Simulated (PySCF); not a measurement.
**RbNa (SMILES [Na][Rb]) at HF/3-21G**

Aim: the energy change on altering one bond length of RbNa at HF/3-21G, from 2 runs. The job is set up through a Python script.

The results are computed with PySCF 2.14.0.

4 further runs of the same task are left out: 4 set aside as unsound or not needed.

## (1) The molecule

RbNa: 2 atoms, total charge 0, spin state singlet. As SMILES, `[Na][Rb]`. Geometry: relaxed at PBE0-D4/def2-TZVP.

Bond lengths: Na1–Rb2 3.700 Å.

## (2) The energy at HF/3-21G

Input file input.py:

```python
# NaRb
from pyscf import gto, scf

system = gto.M(
    atom='Na 0.000000 0.000000 -0.211020; Rb -0.000000 -0.000000 3.489100',
    basis='3-21g',
    charge=0,
    verbose=3,
    max_memory=1860,
)

mf = scf.RHF(system)
mf.conv_tol = 1e-10
mf.kernel()
if not mf.converged:
    mf = mf.newton().run(mf.mo_coeff, mf.mo_occ)

energy = mf.e_tot
print('E = %.10f Eh' % energy)
```

Started as:

```console
$ OMP_NUM_THREADS=1 python input.py
```

Standard output:

```text
converged SCF energy = -3085.55472367396
E = -3085.5547236740 Eh
```

Run time: 0.66 s. Hardware: 1 thread of Arm Neoverse V1, shared host; peak memory 0.12 GiB.

## (3) The distorted shape, same level

Input file job.py:

```python
from pyscf import gto, scf

system = gto.Mole()
system.atom = [
    ('Na', (0.000000, 0.000000, -4.651200)),
    ('Rb', (-0.000000, -0.000000, 3.489100)),
]
system.basis = '3-21g'
system.max_memory = 1860
system.verbose = 3
system.build()

mf = scf.RHF(system)
mf.conv_tol = 1e-10
mf.kernel()
if not mf.converged:
    mf = mf.newton().run(mf.mo_coeff, mf.mo_occ)

etot = mf.e_tot
print('E = %.10f Eh' % etot)
```

Started as:

```console
$ OMP_NUM_THREADS=1 python job.py
```

Standard output:

```text
converged SCF energy = -3085.51260247078
E = -3085.5126024708 Eh
```

Run time: 0.68 s. Hardware: 1 thread of Arm Neoverse V1, shared host; peak memory 0.12 GiB.

## (4) Summary of results

Level: HF/3-21G.

| quantity | value |
| --- | --- |
| first shape: total energy | -3085.55472 Eh |
| first shape: dipole moment | 4.68 D |
| first shape: HOMO energy | -3.80 eV |
| first shape: LUMO energy | -0.05 eV |
| first shape: HOMO–LUMO gap | 3.75 eV |
| distorted shape: total energy | -3085.51260 Eh |
| distorted shape: dipole moment | 8.11 D |
| distorted shape: HOMO energy | -2.87 eV |
| distorted shape: LUMO energy | -0.91 eV |
| distorted shape: HOMO–LUMO gap | 1.97 eV |
| energy change with the Na1–Rb2 bond stretched from 3.700 to 8.140 Å | 1.146 eV |

**Reading.** One bond (distorted shape) is far stretched, which a spin-restricted single reference describes badly; a broken-symmetry solution may lie lower. With the Na1–Rb2 bond stretched from 3.700 to 8.140 Å the energy rises by 1.15 eV (111 kJ/mol). The first shape isn't relaxed at this level, so the change isn't measured from a minimum. A restricted reference can't describe the breaking bond well at this length. Relativity is left out (first shape) although the molecule holds a heavy atom. Relativity is left out (distorted shape) although the molecule holds a heavy atom.
